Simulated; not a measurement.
# Ge4MoW: one candidate of a structure search, part 2 of 3

Where does this trial cell of Ge4MoW go when cell and atoms are let free?

DFT PBE, scalar-relativistic, plane waves, PAW. The steps go on from the part before.

**3. A loose first relaxation**

input.yaml reads:

```yaml
crystal:
  lattice:
    - [2.52640489, -4.40470188, 0.0]
    - [2.52640489, 4.40470188, 0.0]
    - [0.0, 0.0, 5.05280978]
  atoms:
    - { symbol: Ge, position: [0.66167426, 0.33832574, 0.0] }
    - { symbol: Ge, position: [0.16167426, 0.83832574, 0.5] }
    - { symbol: Ge, position: [0.33832574, 0.66167426, 0.0] }
    - { symbol: Ge, position: [0.83832574, 0.16167426, 0.5] }
    - { symbol: Mo, position: [0.5, 0.5, 0.5] }
    - { symbol: W, position: [0.0, 0.0, 0.0] }
basis:
  ecutwfc: 420
kpoints:
  mp_grid: { grid: [4, 4, 4] }
hamiltonian:
  xc: pbe
scf:
  occupations: { method: gaussian, width: 0.1 }
  lower_state_search: "off"
output:
  forces: true
  stress: true
  eigenvalues: true
relax:
  adjacent_minimum: "off"
  f_tol: 0.04
  max_steps: 70
  cell: { stress_tol: 0.4 }
```

The run is started by

```
$ dft run input.yaml --threads 1 --pin off --max-ram 2560MiB --backend cpu --events-out ev --progress --plain --runs-dir out
```

Log:

```text
Warning: RAYON_NUM_THREADS=1 ignored (pool sized by the plan → 1); use --threads N
Engine: dft, x86_64-unknown-linux-gnu
Pseudopotentials: kind: paw
Pseudopotential: Ge, paw, valence charge 14, recommended cutoff 420 eV (normal), Ge.paw
Pseudopotential: Mo, paw, valence charge 14, recommended cutoff 420 eV (normal), Mo.paw
Pseudopotential: W, paw, valence charge 14, recommended cutoff 420 eV (normal), W.paw
Functional definition: PBE
  parameter kappa = 0.804
  parameter beta = 0.06672455060314922
  exchange = pbe_x(kappa = kappa, mu = beta*pi^2/3)
  correlation = pbe_c(beta = beta)
Crystal: 6 atoms, lattice volume = 112.456 Å³
Basis set: ecut = 420 eV, 2183 PW (Γ), exchange–correlation on 72×72×72 points (8 copies of the dense FFT grid, shifted against one another)
Bands: 51, of which v1, the nominal top of the filled ones, is band 42 counted from 1 (41 counted from 0)
Symmetry: 8 space group operations
Space group: Cmmm (ITA 65), of the structure as read, at distance tolerance 4.8e-5 Å
k-points: 21 of 64
Non-local potential: Ge, projectors of the file, l = 0: 2, l = 1: 2, l = 2: 3, l = 3: 1
Non-local potential: Mo, projectors of the file, l = 0: 3, l = 1: 2, l = 2: 2, l = 3: 1
Non-local potential: W, projectors of the file, l = 0: 3, l = 1: 2, l = 2: 2, l = 3: 1
PAW form: soft (Blöchl's): semilocal exchange-correlation on the pseudo side does not see the compensation charge
PAW one-centre angular grid: Ge, 590 points (default); XC on 64 Gauss nodes
PAW one-centre angular grid: Mo, 590 points (default); XC on 64 Gauss nodes
PAW one-centre angular grid: W, 590 points (default); XC on 64 Gauss nodes
Initial density: superposition of atomic densities (neutral atoms: chi_scale 0, normalization atom), corrected by the library's trained network
Initial wavefunctions: pseudopotential atomic-orbital guess
Functional: x = pbe(κ = 0.804, μ = 0.2195149727645171), c = pbe(β = 0.06672455060314922)
SCF iter   1: F=—  HF=-32519.454896 eV  |F-HF|=—  |Δ(HF+E_count)|=         —  Δρ=2.65e-3  dr2=1.11e-2  ethr=1.77e-3  ⟨swp⟩=5.8  Hψ=4263  notcnv=0
preconditioner: auto → Kerker (q_TF=auto, 2.599 Å⁻¹)  [metal: Δε(μ)=0.033 eV  Ē_g=18.356 eV  σ=0.100 eV  W_gap=0.18  n_scr=28 (ndim 8)  ℏωp=28.9 eV  f_vac=0.000  D(μ)=2.74/eV (n_scr^D=20)]
SCF iter   2: F=—  HF=-32519.455631 eV  |F-HF|=—  |Δ(HF+E_count)|=   7.35e-4  Δρ=1.54e-3  dr2=3.93e-3  ethr=1.32e-5  ⟨swp⟩=1.0  Hψ=1239  notcnv=0
SCF iter   3: F=—  HF=-32519.455878 eV  |F-HF|=—  |Δ(HF+E_count)|=   2.47e-4  Δρ=2.25e-4  dr2=9.07e-5  ethr=4.68e-6  ⟨swp⟩=2.0  Hψ=1232  notcnv=0
SCF iter   4: F=—  HF=-32519.455914 eV  |F-HF|=—  |Δ(HF+E_count)|=   3.54e-5  Δρ=9.16e-5  dr2=9.85e-6  ethr=1.08e-7  ⟨swp⟩=2.0  Hψ=1726  notcnv=0
SCF iter   5: F=—  HF=-32519.455906 eV  |F-HF|=—  |Δ(HF+E_count)|=   7.96e-6  Δρ=3.58e-5  dr2=1.54e-6  ethr=1.17e-8  ⟨swp⟩=2.0  Hψ=1722  notcnv=0
SCF iter   6: F=—  HF=-32519.455906 eV  |F-HF|=—  |Δ(HF+E_count)|=   1.28e-7  Δρ=1.19e-5  dr2=1.46e-7  ethr=1.84e-9  ⟨swp⟩=2.1  Hψ=1714  notcnv=0
SCF iter   7: F=-32519.455906 eV  HF=-32519.455906 eV  |F-HF|=7.93e-10  |Δ(HF+E_count)|=   2.97e-8  Δρ=2.09e-6  dr2=5.27e-9  ethr=1.19e-10  ⟨swp⟩=7.4  Hψ=3637  notcnv=0
SCF 1 converged in 7 iterations: F = -32519.455906 eV  dr2 = 5.27e-9
relax step   1: F+E_penalty+E_count = -32519.45590569 eV  Δ(F+E_penalty+E_count) = +0.000e0 eV  max|allowed force component| = 3.827e-1 eV/Å  Δτ_max = 0.0000 Å  P = -20.695 GPa  Ω = 112.456 Å³  (7 SCF iters, dr2 threshold 1.00e-7 eV, accepted)
Crystal: 6 atoms, lattice volume = 97.085 Å³
Basis set: ecut = 420 eV, 1855 PW (Γ), exchange–correlation on 72×72×72 points (8 copies of the dense FFT grid, shifted against one another)
Initial density: handed on by an earlier stage of this run
Initial wavefunctions: those handed on with the density
iter 1 solved again at ethr=1.40e-4 eV; its pass at ethr=3.10e-3 eV (dr2=1.17e-1 eV) is discarded
SCF iter   1: F=—  HF=-32520.925576 eV  |F-HF|=—  |Δ(HF+E_count)|=         —  Δρ=8.38e-3  dr2=1.17e-1  ethr=1.40e-4  ⟨swp⟩=1.0  Hψ=4606  notcnv=0
preconditioner: auto → Kerker (q_TF=auto, 2.663 Å⁻¹)  [metal: Δε(μ)=0.114 eV  Ē_g=19.053 eV  σ=0.100 eV  W_gap=0.48  n_scr=28 (ndim 8)  ℏωp=31.1 eV  f_vac=0.000  D(μ)=1.28/eV (n_scr^D=8)]
SCF iter   2: F=—  HF=-32520.919681 eV  |F-HF|=—  |Δ(HF+E_count)|=   5.89e-3  Δρ=4.95e-3  dr2=3.94e-2  ethr=1.40e-4  ⟨swp⟩=1.0  Hψ=1071  notcnv=0
SCF iter   3: F=—  HF=-32520.916926 eV  |F-HF|=—  |Δ(HF+E_count)|=   2.76e-3  Δρ=5.97e-4  dr2=3.22e-4  ethr=4.69e-5  ⟨swp⟩=1.8  Hψ=1139  notcnv=0
SCF iter   4: F=—  HF=-32520.916936 eV  |F-HF|=—  |Δ(HF+E_count)|=   9.98e-6  Δρ=1.60e-4  dr2=2.26e-5  ethr=3.83e-7  ⟨swp⟩=2.1  Hψ=1777  notcnv=0
SCF iter   5: F=—  HF=-32520.916912 eV  |F-HF|=—  |Δ(HF+E_count)|=   2.35e-5  Δρ=8.03e-5  dr2=6.18e-6  ethr=2.69e-8  ⟨swp⟩=2.0  Hψ=1778  notcnv=0
SCF iter   6: F=—  HF=-32520.916911 eV  |F-HF|=—  |Δ(HF+E_count)|=   6.27e-7  Δρ=2.32e-5  dr2=9.66e-7  ethr=7.36e-9  ⟨swp⟩=2.0  Hψ=1765  notcnv=0
SCF iter   7: F=-32520.916911 eV  HF=-32520.916911 eV  |F-HF|=2.84e-8  |Δ(HF+E_count)|=   8.99e-8  Δρ=5.57e-6  dr2=4.96e-8  ethr=7.14e-10  ⟨swp⟩=5.0  Hψ=3536  notcnv=0
SCF 2 converged in 7 iterations: F = -32520.916911 eV  dr2 = 4.96e-8
relax step   2: F+E_penalty+E_count = -32520.91691129 eV  Δ(F+E_penalty+E_count) = -1.461e0 eV  max|allowed force component| = 2.244e-1 eV/Å  Δτ_max = 0.0177 Å  P = -7.062 GPa  Ω = 97.085 Å³  energy of the carried Pulay correction = +3.867e-3 eV  (7 SCF iters, dr2 threshold 6.00e-7 eV, accepted)
Crystal: 6 atoms, lattice volume = 90.037 Å³
Basis set: ecut = 420 eV, 1745 PW (Γ), exchange–correlation on 72×72×72 points (8 copies of the dense FFT grid, shifted against one another)
iter 1 solved again at ethr=3.62e-5 eV; its pass at ethr=3.10e-3 eV (dr2=3.04e-2 eV) is discarded
SCF iter   1: F=—  HF=-32521.001800 eV  |F-HF|=—  |Δ(HF+E_count)|=         —  Δρ=5.13e-3  dr2=3.05e-2  ethr=3.62e-5  ⟨swp⟩=1.0  Hψ=4930  notcnv=0
preconditioner: auto → Kerker (q_TF=auto, 2.697 Å⁻¹)  [metal: Δε(μ)=0.005 eV  Ē_g=19.484 eV  σ=0.100 eV  W_gap=0.03  n_scr=28 (ndim 8)  ℏωp=32.3 eV  f_vac=0.000  D(μ)=0.85/eV (n_scr^D=0)]
SCF iter   2: F=—  HF=-32521.000553 eV  |F-HF|=—  |Δ(HF+E_count)|=   1.25e-3  Δρ=2.96e-3  dr2=1.04e-2  ethr=3.62e-5  ⟨swp⟩=1.0  Hψ=1071  notcnv=0
SCF iter   3: F=—  HF=-32520.999969 eV  |F-HF|=—  |Δ(HF+E_count)|=   5.84e-4  Δρ=3.20e-4  dr2=8.57e-5  ethr=1.24e-5  ⟨swp⟩=1.9  Hψ=1138  notcnv=0
SCF iter   4: F=—  HF=-32520.999921 eV  |F-HF|=—  |Δ(HF+E_count)|=   4.80e-5  Δρ=8.61e-5  dr2=5.40e-6  ethr=1.02e-7  ⟨swp⟩=2.1  Hψ=1775  notcnv=0
SCF iter   5: F=—  HF=-32520.999916 eV  |F-HF|=—  |Δ(HF+E_count)|=   4.32e-6  Δρ=3.40e-5  dr2=1.00e-6  ethr=6.42e-9  ⟨swp⟩=2.0  Hψ=1778  notcnv=0
SCF iter   6: F=-32520.999916 eV  HF=-32520.999916 eV  |F-HF|=6.57e-8  |Δ(HF+E_count)|=   1.68e-7  Δρ=1.12e-5  dr2=1.51e-7  ethr=7.14e-10  ⟨swp⟩=5.4  Hψ=3760  notcnv=0
SCF 3 converged in 6 iterations: F = -32520.999916 eV  dr2 = 1.51e-7
relax step   3: F+E_penalty+E_count = -32520.99991611 eV  Δ(F+E_penalty+E_count) = -8.300e-2 eV  max|allowed force component| = 9.340e-2 eV/Å  Δτ_max = 0.0312 Å  P = +4.492 GPa  Ω = 90.037 Å³  energy of the carried Pulay correction = +5.837e-3 eV  (6 SCF iters, dr2 threshold 6.00e-7 eV, accepted)
Crystal: 6 atoms, lattice volume = 92.587 Å³
Basis set: ecut = 420 eV, 1797 PW (Γ), exchange–correlation on 72×72×72 points (8 copies of the dense FFT grid, shifted against one another)
iter 1 solved again at ethr=7.01e-6 eV; its pass at ethr=3.10e-3 eV (dr2=5.89e-3 eV) is discarded
SCF iter   1: F=—  HF=-32521.037564 eV  |F-HF|=—  |Δ(HF+E_count)|=         —  Δρ=2.03e-3  dr2=5.87e-3  ethr=7.01e-6  ⟨swp⟩=2.0  Hψ=5127  notcnv=0
preconditioner: auto → Kerker (q_TF=auto, 2.684 Å⁻¹)  [metal: Δε(μ)=0.179 eV  Ē_g=19.350 eV  σ=0.100 eV  W_gap=0.49  n_scr=28 (ndim 8)  ℏωp=31.8 eV  f_vac=0.000  D(μ)=0.88/eV (n_scr^D=0)]
SCF iter   2: F=—  HF=-32521.037177 eV  |F-HF|=—  |Δ(HF+E_count)|=   3.87e-4  Δρ=1.17e-3  dr2=2.07e-3  ethr=6.99e-6  ⟨swp⟩=1.0  Hψ=1071  notcnv=0
SCF iter   3: F=—  HF=-32521.036938 eV  |F-HF|=—  |Δ(HF+E_count)|=   2.39e-4  Δρ=1.36e-4  dr2=2.68e-5  ethr=2.46e-6  ⟨swp⟩=2.0  Hψ=1195  notcnv=0
SCF iter   4: F=—  HF=-32521.036891 eV  |F-HF|=—  |Δ(HF+E_count)|=   4.74e-5  Δρ=4.21e-5  dr2=1.80e-6  ethr=3.19e-8  ⟨swp⟩=2.0  Hψ=1766  notcnv=0
iter 5 did not close the SCF: its close was put off for the readings that it lacked (scf_convergence_deferred on its scf_iter line)
SCF iter   5: F=-32521.036889 eV  HF=-32521.036890 eV  |F-HF|=3.85e-7  |Δ(HF+E_count)|=   9.61e-7  Δρ=1.84e-5  dr2=3.55e-7  ethr=2.14e-9  ⟨swp⟩=2.0  Hψ=1783  notcnv=0
SCF iter   6: F=-32521.036889 eV  HF=-32521.036889 eV  |F-HF|=3.22e-8  |Δ(HF+E_count)|=   1.50e-7  Δρ=6.13e-6  dr2=5.40e-8  ethr=4.22e-10  ⟨swp⟩=2.2  Hψ=3772  notcnv=0
SCF 4 converged in 6 iterations: F = -32521.036889 eV  dr2 = 5.40e-8
relax step   4: F+E_penalty+E_count = -32521.03688946 eV  Δ(F+E_penalty+E_count) = -3.697e-2 eV  max|allowed force component| = 2.473e-2 eV/Å  Δτ_max = 0.0087 Å  P = -0.316 GPa  Ω = 92.587 Å³  energy of the carried Pulay correction = +5.109e-3 eV  (6 SCF iters, dr2 threshold 6.00e-7 eV, accepted)
Crystal: 6 atoms, lattice volume = 92.399 Å³
Basis set: ecut = 420 eV, 1789 PW (Γ), exchange–correlation on 72×72×72 points (8 copies of the dense FFT grid, shifted against one another)
iter 1 solved again at ethr=5.85e-8 eV; its pass at ethr=3.10e-3 eV (dr2=4.92e-5 eV) is discarded
SCF iter   1: F=—  HF=-32521.037520 eV  |F-HF|=—  |Δ(HF+E_count)|=         —  Δρ=2.78e-4  dr2=7.21e-5  ethr=5.85e-8  ⟨swp⟩=3.0  Hψ=4445  notcnv=0
preconditioner: auto → Kerker (q_TF=auto, 2.685 Å⁻¹)  [metal: Δε(μ)=0.172 eV  Ē_g=19.351 eV  σ=0.100 eV  W_gap=0.50  n_scr=28 (ndim 8)  ℏωp=31.9 eV  f_vac=0.000  D(μ)=0.88/eV (n_scr^D=0)]
SCF iter   2: F=—  HF=-32521.037468 eV  |F-HF|=—  |Δ(HF+E_count)|=   5.20e-5  Δρ=1.56e-4  dr2=2.68e-5  ethr=5.85e-8  ⟨swp⟩=1.1  Hψ=1074  notcnv=0
SCF iter   3: F=—  HF=-32521.037461 eV  |F-HF|=—  |Δ(HF+E_count)|=   7.12e-6  Δρ=2.08e-5  dr2=7.65e-7  ethr=3.19e-8  ⟨swp⟩=2.0  Hψ=1300  notcnv=0
iter 4 did not close the SCF: its close was put off for the readings that it lacked (scf_convergence_deferred on its scf_iter line)
SCF iter   4: F=-32521.037461 eV  HF=-32521.037461 eV  |F-HF|=4.65e-8  |Δ(HF+E_count)|=   2.54e-7  Δρ=6.14e-6  dr2=3.76e-8  ethr=9.11e-10  ⟨swp⟩=2.6  Hψ=1857  notcnv=0
iter 5 did not close the SCF: its close was put off for the readings that it lacked (scf_convergence_deferred on its scf_iter line)
SCF iter   5: F=-32521.037461 eV  HF=-32521.037461 eV  |F-HF|=1.08e-8  |Δ(HF+E_count)|=   1.08e-8  Δρ=2.57e-6  dr2=5.61e-9  ethr=4.47e-11  ⟨swp⟩=2.0  Hψ=1778  notcnv=0
SCF iter   6: F=-32521.037461 eV  HF=-32521.037461 eV  |F-HF|=2.87e-10  |Δ(HF+E_count)|=   4.22e-9  Δρ=8.04e-7  dr2=7.13e-10  ethr=6.68e-12  ⟨swp⟩=1.0  Hψ=2899  notcnv=0
SCF 5 converged in 6 iterations: F = -32521.037461 eV  dr2 = 7.13e-10
relax step   5: F+E_penalty+E_count = -32521.03746109 eV  Δ(F+E_penalty+E_count) = -5.716e-4 eV  max|allowed force component| = 1.722e-3 eV/Å  Δτ_max = 0.0014 Å  P = -0.014 GPa  Ω = 92.399 Å³  energy of the carried Pulay correction = +5.162e-3 eV  (6 SCF iters, dr2 threshold 6.00e-7 eV, accepted)
Basis set: ecut = 420 eV, 1789 PW (Γ), exchange–correlation on 64×64×64 points (8 copies of the dense FFT grid, shifted against one another)
Initial wavefunctions: pseudopotential atomic-orbital guess (no wavefunctions were taken with the density)
iter 1 solved again at ethr=1.76e-8 eV; its pass at ethr=3.10e-3 eV (dr2=1.48e-5 eV) is discarded
SCF iter   1: F=—  HF=-32521.032453 eV  |F-HF|=—  |Δ(HF+E_count)|=         —  Δρ=2.41e-4  dr2=8.18e-6  ethr=1.76e-8  ⟨swp⟩=3.2  Hψ=7036  notcnv=0
preconditioner: auto → Kerker (q_TF=auto, 2.685 Å⁻¹)  [metal: Δε(μ)=0.171 eV  Ē_g=19.352 eV  σ=0.100 eV  W_gap=0.49  n_scr=28 (ndim 8)  ℏωp=31.9 eV  f_vac=0.000  D(μ)=0.88/eV (n_scr^D=0)]
SCF iter   2: F=—  HF=-32521.032517 eV  |F-HF|=—  |Δ(HF+E_count)|=   6.44e-5  Δρ=1.62e-4  dr2=7.27e-6  ethr=9.73e-9  ⟨swp⟩=2.0  Hψ=1735  notcnv=0
SCF iter   3: F=—  HF=-32521.032517 eV  |F-HF|=—  |Δ(HF+E_count)|=   9.95e-8  Δρ=6.01e-5  dr2=1.14e-6  ethr=8.65e-9  ⟨swp⟩=2.4  Hψ=1960  notcnv=0
SCF iter   4: F=—  HF=-32521.032517 eV  |F-HF|=—  |Δ(HF+E_count)|=   3.55e-7  Δρ=8.76e-6  dr2=4.30e-8  ethr=1.35e-9  ⟨swp⟩=3.0  Hψ=2069  notcnv=0
iter 5 did not close the SCF: its close was put off for the readings that it lacked (scf_convergence_deferred on its scf_iter line)
SCF iter   5: F=-32521.032517 eV  HF=-32521.032517 eV  |F-HF|=5.38e-10  |Δ(HF+E_count)|=   2.12e-8  Δρ=1.18e-6  dr2=1.07e-9  ethr=5.12e-11  ⟨swp⟩=2.0  Hψ=1780  notcnv=0
SCF iter   6: F=-32521.032517 eV  HF=-32521.032517 eV  |F-HF|=2.18e-11  |Δ(HF+E_count)|=  1.71e-10  Δρ=2.34e-7  dr2=5.77e-11  ethr=1.27e-12  ⟨swp⟩=2.2  Hψ=3653  notcnv=0
SCF 6 converged in 6 iterations: F = -32521.032517 eV  dr2 = 5.77e-11
relax step   6: F+E_penalty+E_count = -32521.03251690 eV  Δ(F+E_penalty+E_count) = +4.944e-3 eV  max|allowed force component| = 1.607e-3 eV/Å  Δτ_max = 0.0000 Å  P = -0.023 GPa  Ω = 92.399 Å³  stress off target by 5.56e-2 GPa  SCF on the basis re-selected at this cell (its energy is not comparable with the rows above)  (6 SCF iters)
basis re-selected at this cell: Δ(F+E_penalty+E_count) = +4.944e-3 eV, ΔP = -0.009 GPa vs the last step (what re-selecting the basis moved, of the pressure what is left beyond the Pulay correction that the steps carried, after the strain that the cell walked since its last selection, with what the two solves' SCF thresholds leave and, on support functions, any second-order correction that the steps lacked; it is no measure of the basis error at this ecutwfc). The dense FFT grid was sized anew with the basis: this SCF ran on 32×32×32 points, the steps before it on 36×36×36, so part of this shift can come from that change (see relax.cell in the input reference). This SCF's stress stands 5.56e-2 GPa from its target on what of the cell is left free (relax.cell.stress_tol is 4.00e-1 GPa) and its largest allowed force component is 1.61e-3 eV/Å (relax.f_tol is 4.00e-2 eV/Å): within both
SCF converged after 6 iterations
Free energy (F): -32521.032517 eV
Harris-Foulkes:  -32521.032517 eV  (|F-HF|=2.18e-11)
Internal energy: -32521.028096 eV  (E = F + TS)
E sigma→0 (E₀):  -32521.030306 eV
Entropy (-TS):   -0.004421 eV (-0.737 meV/atom)
Fermi energy:    16.880548 eV
--- Per-component energies (eV) ---
  E_band       = -405.467787
  E_kinetic    = 1343.491117
  E_local      = -9226.748339  (includes V_loc(G=0)·N_el)
  E_nonlocal   = 1820.290501
  E_hartree    = 3956.215490
  E_xc         = -756.361923
  E_vxc        = -731.578498  (∫ρ·V_xc dr)
  E_paw        = -19845.296763  (= ΣΔE_a)
  E_vpaw       = -1523.355162  (= ΣTr[D̂ρ^β])
  E_aug_tail   = 0.001363  (compensation charges beyond the density's cutoff)
  E_ewald      = -9812.619542
  E_smearing   = -0.004421  (= −TS)
  E_closure    = 0.000000  (closes the sum)
  Σ components = -32521.032517   (vs F -32521.032517, Δ=0.00e0)
--- Forces (eV/Å), atoms counted from 1 ---
  atom   1  Ge     0.00000000     0.00075411     0.00000000
  atom   2  Ge     0.00000000     0.00160705     0.00000000
  atom   3  Ge     0.00000000    -0.00075411     0.00000000
  atom   4  Ge     0.00000000    -0.00160705     0.00000000
  atom   5  Mo     0.00000000     0.00000000     0.00000000
  atom   6  W      0.00000000     0.00000000     0.00000000
  max |Σ_I F_I| component: 0.00e0 eV/Å
--- Stress (GPa, compression-positive) ---
        0.003260       0.000000       0.000000
        0.000000      -0.055631       0.000000
        0.000000       0.000000      -0.016735
  P = ⅓ Tr σ = -0.0230 GPa (-0.230 kbar)
--- Band table (eV; the first three rows and the last of 21) ---
  k-point 0: bands = ["-57.0183", "-43.9746", "-21.3215", "-21.3165", "-21.2627", "-18.1317", "-18.1213", "-18.0680", "-7.7844", "-7.7752", "-7.7598", "-7.7598", "-7.7419", "-7.7390", "-7.7222", "-7.7189", "-7.7180", "-7.7155", "-7.6916", "-7.6814", "-7.6796", "-7.6791", "-7.6724", "-7.6624", "-7.6599", "-7.6417", "-7.6393", "-7.6317", "3.3454", "7.4021", "10.6228", "10.9505", "10.9604", "11.6631", "12.0895", "12.8371", "14.2154", "14.3032", "14.6154", "14.6329", "15.6982", "17.4518", "19.0420", "19.0711", "19.4446", "19.7708", "20.3274", "20.3831", "20.4012", "20.4813", "21.3419"]
  k-point 1: bands = ["-57.0183", "-43.9746", "-21.3224", "-21.3160", "-21.2623", "-18.1347", "-18.1221", "-18.0675", "-7.8034", "-7.7730", "-7.7510", "-7.7497", "-7.7409", "-7.7398", "-7.7284", "-7.7243", "-7.7169", "-7.7092", "-7.6886", "-7.6860", "-7.6832", "-7.6820", "-7.6726", "-7.6641", "-7.6571", "-7.6560", "-7.6319", "-7.6214", "3.7920", "6.6464", "10.6466", "11.1719", "11.3350", "11.3410", "11.4996", "13.8089", "14.2000", "14.3917", "14.5313", "15.3162", "15.4906", "15.9808", "18.4005", "19.3036", "19.5301", "19.8772", "19.9553", "20.3228", "20.3668", "20.5465", "20.9168"]
  k-point 2: bands = ["-57.0183", "-43.9745", "-21.3234", "-21.3155", "-21.2619", "-18.1377", "-18.1229", "-18.0669", "-7.7994", "-7.7955", "-7.7423", "-7.7408", "-7.7406", "-7.7376", "-7.7336", "-7.7318", "-7.7032", "-7.6976", "-7.6955", "-7.6942", "-7.6904", "-7.6898", "-7.6719", "-7.6656", "-7.6578", "-7.6545", "-7.6225", "-7.6208", "4.9285", "5.1564", "10.8414", "10.9029", "11.7043", "11.8258", "12.3262", "12.4547", "14.2400", "14.4498", "14.6797", "14.7811", "15.3033", "15.4766", "18.6813", "19.1896", "20.0254", "20.0593", "20.1632", "20.3368", "20.6042", "20.6215", "20.7226"]
  k-point 20: bands = ["-57.0183", "-43.9744", "-21.3231", "-21.3158", "-21.2654", "-18.1373", "-18.1232", "-18.0717", "-7.7981", "-7.7878", "-7.7772", "-7.7731", "-7.7706", "-7.7667", "-7.7601", "-7.7528", "-7.7152", "-7.7077", "-7.6761", "-7.6704", "-7.6696", "-7.6634", "-7.6521", "-7.6463", "-7.6311", "-7.6300", "-7.6294", "-7.6224", "6.5071", "6.5481", "7.5250", "7.6942", "11.8776", "12.5374", "12.6219", "12.7011", "15.2087", "15.2222", "15.2489", "15.2938", "16.2868", "16.4655", "17.2668", "17.5603", "18.1175", "18.5202", "18.6868", "18.7226", "22.5615", "22.6582", "23.4522"]
--- Relaxed structure (5 steps of the walk, 5 accepted, 1 SCFs on fresh bases) ---
  F+E_penalty+E_count = -32521.03251690 eV   max|allowed force component| = 1.607e-3 eV/Å   (the final SCF, on the basis selected at the relaxed cell)
  cell:  # Å, volume = 92.3993 Å³
    - [2.3590172514203425, -4.142936318729505, 0.0]
    - [2.3590172514203425, 4.142936318729505, 0.0]
    - [0.0, 0.0, 4.7271489380764296]
  atoms:
    - { symbol: Ge, position: [0.6620103416674579, 0.33798965833254213, 0.0] }
    - { symbol: Ge, position: [0.16240287241211054, 0.8375971275878895, 0.49999999999999994] }
    - { symbol: Ge, position: [0.33798965833254213, 0.6620103416674579, 0.0] }
    - { symbol: Ge, position: [0.8375971275878895, 0.16240287241211054, 0.49999999999999994] }
    - { symbol: Mo, position: [0.5, 0.5, 0.49999999999999994] }
    - { symbol: W, position: [6.153663755363482e-20, -6.153663755363581e-20, 0.0] }
```

Run time: 62 s. Hardware: 1 thread of Intel Xeon at 2.70GHz, shared host; peak memory 0.49 GiB.

The steps of the relaxation:

```csv
step,energy from step 1 (eV/cell),largest force component (eV/Å),pressure (GPa),volume (Å³)
1,0.0000,0.3827,-20.69,112.46
2,-1.4610,0.2244,-7.06,97.09
3,-1.5440,0.0934,4.49,90.04
4,-1.5810,0.0247,-0.32,92.59
5,-1.5816,0.0017,-0.01,92.40
6,-1.5766,0.0016,-0.02,92.40
```

Step 1 is the start. Step 6 repeats the geometry before it on a plane-wave basis chosen anew for that cell, so its energy need not be comparable with the rows above.

Lengths and angles in the start's conventional setting:

|  | before | after | change |
| --- | --- | --- | --- |
| a (Å) | 5.053 | 4.718 | -6.6 % |
| b (Å) | 8.809 | 8.286 | -5.9 % |
| c (Å) | 5.053 | 4.727 | -6.4 % |
| volume (Å³/atom) | 18.74 | 15.40 | -17.8 % |
| shortest distance (Å) | 2.849 | 2.685 | -5.7 % |
| space group (0.01 Å) | Cmmm | Cmmm | same |

Forces and stress were held to the start's 8 operations: a distortion of lower symmetry was not tested.

[end of part 2 of 3]
